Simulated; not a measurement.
# YB2Mo: the cost of one run

Computed with an electronic-structure code through its Python package. Level of theory: DFT PBEsol, plane waves, PAW.

## Step 1: Starting point

Symmetry: Amm2, No. 38, orthorhombic system. Conventional cell: a = 3.142 Å, b = 3.345 Å, c = 10.224 Å, α = 90.00°, β = 90.00°, γ = 90.00°. Around Y (site symmetry mm2) lie 7 B at 2.67 to 2.90 Å. Around B (site symmetry mm2) lie 2 B at 1.78 Å and 2 Mo at 2.23 Å and 4 Y at 2.67 Å. B (site symmetry mm2) is surrounded by 2 B at 1.78 Å and 4 Mo at 2.38 Å. Mo (site symmetry mm2) has 6 B at 2.23 to 2.38 Å in its first shell of neighbours.

The script holds or builds the structure itself.

## Step 2: The script

File ecut_yb2mo.py:

```python
# -*- coding: utf-8 -*-
"""Convergence of YB2Mo with the plane-wave cutoff."""

from dataclasses import dataclass
import warnings

import dft


@dataclass(frozen=True)
class RunConfig:
    scf_tol: float = 1e-10
    xc: str = "pbesol"
    occupations: str = "gaussian"
    sigma: float = 0.15
    k_length: int = 22


opts = RunConfig()


def main():
    warnings.simplefilter("ignore", dft.DeckWarning)

    cell = (
        dft.Lattice.of((3.142186, 0.0, 0.0), (0.0, 1.672676, 5.111917), (0.0, -1.672676, 5.111917))
        .atom("Y", (0.0, 0.157188, 0.157188))
        .atom("B", (0.5, 0.523304, 0.523304))
        .atom("B", (0.0, 0.440745, 0.440745))
        .atom("Mo", (0.5, 0.878763, 0.878763))
    )

    setup = cell.calculation()
    setup = setup.scf(tolerance=opts.scf_tol)
    setup = setup.functional(opts.xc)
    setup = setup.occupations(opts.occupations, width=opts.sigma)
    setup = setup.kpoints(length=opts.k_length).stress()

    rows = []
    for value in [250, 325, 400, 475, 550, 625]:
        summary = setup.basis(value).run(threads=1).report
        rows.append((value, summary["free_energy_ev"] / len(summary["lattice"]["sites"]), summary["n_iterations"], sum(summary["stress_gpa"][i][i] for i in range(3)) / 3, summary["n_pw"]))

    print(" cutoff (eV)   F/atom (eV)    iterations       P (GPa)   plane waves")
    for row in rows:
        print(f"{str(row[0]):>12s}  {row[1]:12.5f}  {row[2]:12d}  {row[3]:12.3f}  {row[4]:12d}")

    # differences from the last row
    for row in rows[:-1]:
        shift = 1000 * (row[1] - rows[-1][1])
        print(f"{row[0]}: {shift:+.2f} meV/atom" + ("  (within 5 meV)" if abs(shift) < 5 else ""))


if __name__ == "__main__":
    main()
```

## Step 3: Launch

Launch:

```bash
$ python ecut_yb2mo.py
```

Q: Estimate wall time and peak memory on 1 thread of Arm Neoverse V1, shared host.

About 47 s, with a peak of 0.49 GiB.
